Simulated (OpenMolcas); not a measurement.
**As2 (SMILES [As]#[As]): a chain of runs**

We compute a single-point energy (HF/cc-pVDZ-DK), then a single-point energy (CASSCF(6,6)/cc-pVDZ-DK), then a single-point energy (CASPT2(6,6)/cc-pVDZ-DK) of As2. 

Program for the calculation: OpenMolcas 26.06.

## 1. The structure to begin with

As2: 2 atoms, total charge 0, spin state singlet. As SMILES, `[As]#[As]`. Geometry: a GFN2-xTB relaxation, a rough one for these elements and not checked as a minimum.

Bond lengths: As1–As2 2.094 Å.

## 2. A single-point energy at HF/cc-pVDZ-DK (DKH2, RICD fitting) (run 1)

The input, step1.inp:

```
* As2 Hartree-Fock
>>> EXPORT MOLCAS_PRINT=2

&GATEWAY
  COORD
  2
  angstrom
  As       0.000000       0.000000       0.000000
  As       0.000000       0.000000       2.093970
  BASIS
  cc-pVDZ-DK
  GROUP
  NoSym
  RICD

&SEWARD
  RELATIVISTIC
  R02E00

&SCF
  PRORBITALS
  1 1
```

Started as:

```bash
$ export MOLCAS_MEM=1860
$ pymolcas step1.inp > step1.log
```

Standard output:

```text
--- Start Module: gateway ---
[...]
--- Stop Module: gateway /rc=_RC_ALL_IS_WELL_ ---
--- Start Module: seward ---
[...]
      Basis functions           54
--- Stop Module: seward /rc=_RC_ALL_IS_WELL_ ---
--- Start Module: scf ---
[...]
       Convergence after   9 Iterations
[...]
::    Total SCF energy                              -4517.7184279868
[...]
      Total spin, S                                     0.0000000000
[...]
      Total electronic charge=   66.000000
      Total            charge=   -0.000000
[...]
      Dipole Moment (debye):
      Origin of the operator (angstrom)=    0.0000    0.0000    1.0470
                   X= -2.3462E-12               Y= -5.0042E-12               Z= -7.8091E-08           Total=  7.8091E-08
      Quadrupole Moment (debye*angstrom):
[...]
--- Stop Module: scf /rc=_RC_ALL_IS_WELL_ ---
[...]
```

Wall time 2.2 s (1 thread of Arm Neoverse V1, shared host); peak memory 0.083 GiB.

## 3. The energy at CASSCF(6,6)/cc-pVDZ-DK (DKH2, RICD fitting) (run 2)

The input, step2.inp:

```
* As2 CASSCF
>>> EXPORT MOLCAS_PRINT=2

&gateway
  coord
  2
  angstrom
  As       0.000000       0.000000       0.000000
  As       0.000000       0.000000       2.093970
  basis=cc-pVDZ-DK
  group=NoSym
  ricd

&seward
  relativistic=R02E00

&rasscf
  fileorb=$CurrDir/step1.ScfOrb
  spin=1
  nactel=6 0 0
  inactive=30
  ras2=6
  orblisting=Nothing
  orbappear=Compact
```

Started as:

```bash
$ export MOLCAS_MEM=1860
$ pymolcas step2.inp > step2.log
```

Standard output:

```text
--- Start Module: gateway ---
[...]
--- Stop Module: gateway /rc=_RC_ALL_IS_WELL_ ---
--- Start Module: seward ---
[...]
      Basis functions           54
--- Stop Module: seward /rc=_RC_ALL_IS_WELL_ ---
--- Start Module: rasscf ---
[...]
      Number of active orbitals                  6
[...]
      Spin quantum number                      0.0
[...]
      Active orbitals                            6
[...]
      Number of CSFs                           175
[...]
      Number of root(s) required                 1
[...]
      Convergence after 12 iterations
[...]
      printout of CI-coefficients larger than  0.05 for root  1
      energy=   -4517.802780
      conf/sym  111111     Coeff  Weight
             1  222000  -0.93998 0.88357
            13  220020   0.17182 0.02952
            18  2udud0  -0.14858 0.02208
            27  u2d0ud   0.07750 0.00601
            29  202200   0.17182 0.02952
            38  ud2u0d  -0.07750 0.00601
[...]
      Natural orbitals and occupation numbers for root  1
      sym 1:   1.968069   1.892187   1.892187   0.107699   0.107699   0.032158
      ************************************************************************************************************************
      *                                                    Final results                                                     *
[...]
::    RASSCF root number  1 Total energy:  -4517.80278034
[...]
      Total electronic charge=   66.000000
      Total            charge=   -0.000000
[...]
      Dipole Moment (debye):
      Origin of the operator (angstrom)=    0.0000    0.0000    1.0470
                   X= -6.9697E-13               Y= -8.6279E-13               Z= -8.6701E-11           Total=  8.6708E-11
      Quadrupole Moment (debye*angstrom):
[...]
--- Stop Module: rasscf /rc=_RC_ALL_IS_WELL_ ---
[...]
```

It took 3.3 s on 1 thread of Arm Neoverse V1, shared host; peak memory 0.083 GiB.

## 4. The energy at CASPT2(6,6)/cc-pVDZ-DK (DKH2, RICD fitting, ipea shift 0.25 Eh, pt2 variant SS) (run 3)

The input, step3.input:

```
&GATEWAY
COORD
2
angstrom
As       0.000000       0.000000       0.000000
As       0.000000       0.000000       2.093970
BASIS
cc-pVDZ-DK
GROUP
NoSym
RICD
&SEWARD
RELATIVISTIC
R02E00
&RASSCF
FILEORB
$CurrDir/step2.RasOrb
SPIN
1
NACTEL
6 0 0
INACTIVE
30
RAS2
6
ORBLISTING
Nothing
ORBAPPEAR
Compact
&CASPT2
IMAGINARY
0.2
```

Started as:

```bash
$ export MOLCAS_MEM=1860
$ pymolcas step3.input > step3.log
```

Standard output:

```text
--- Start Module: gateway ---
[...]
--- Stop Module: gateway /rc=_RC_ALL_IS_WELL_ ---
[...]
      Basis functions           54
[...]
--- Start Module: rasscf ---
[...]
      Number of active orbitals                  6
[...]
      Spin quantum number                      0.0
[...]
      Active orbitals                            6
[...]
      Number of CSFs                           175
[...]
      Number of root(s) required                 1
[...]
      Convergence after  4 iterations
[...]
      printout of CI-coefficients larger than  0.05 for root  1
      energy=   -4517.802780
      conf/sym  111111     Coeff  Weight
             1  222000  -0.93998 0.88357
            13  220020   0.17182 0.02952
            18  2udud0  -0.14857 0.02207
            27  u2d0ud   0.07750 0.00601
            29  202200   0.17182 0.02952
            38  ud2u0d  -0.07750 0.00601
[...]
      Natural orbitals and occupation numbers for root  1
      sym 1:   1.968069   1.892187   1.892187   0.107699   0.107699   0.032158
      ************************************************************************************************************************
      *                                                    Final results                                                     *
[...]
::    RASSCF root number  1 Total energy:  -4517.80278034
[...]
      Total electronic charge=   66.000000
      Total            charge=   -0.000000
[...]
      Dipole Moment (debye):
      Origin of the operator (angstrom)=    0.0000    0.0000    1.0470
                   X= -6.6400E-13               Y= -8.4997E-13               Z= -1.3418E-11           Total=  1.3461E-11
      Quadrupole Moment (debye*angstrom):
[...]
--- Stop Module: rasscf /rc=_RC_ALL_IS_WELL_ ---
--- Start Module: caspt2 ---
[...]
      E2 (Variational):          -0.1295951759
      Total energy:           -4517.9323755136
[...]
      Reference weight:           0.93565
[...]
::    CASPT2 Root  1     Total energy:  -4517.93237551
[...]
--- Stop Module: caspt2 /rc=_RC_ALL_IS_WELL_ ---
[...]
```

It took 2.8 s on 1 thread of Arm Neoverse V1, shared host; peak memory 0.083 GiB.

## 5. What came out

| quantity | value |
| --- | --- |
| run 1, HF/cc-pVDZ-DK: total energy | -4517.71843 Eh |
| run 1, HF/cc-pVDZ-DK: dipole moment | 0.00 D |
| run 1, HF/cc-pVDZ-DK: HOMO energy | -9.16 eV |
| run 1, HF/cc-pVDZ-DK: LUMO energy | 0.46 eV |
| run 1, HF/cc-pVDZ-DK: HOMO–LUMO gap | 9.62 eV |
| run 2, CASSCF(6,6)/cc-pVDZ-DK: total energy | -4517.80278 Eh |
| run 2, CASSCF(6,6)/cc-pVDZ-DK: dipole moment (CASSCF density) | 0.00 D |
| run 3, CASPT2(6,6)/cc-pVDZ-DK: total energy | -4517.93238 Eh |
| run 3, CASPT2(6,6)/cc-pVDZ-DK: dipole moment (CASSCF density) | 0.00 D |
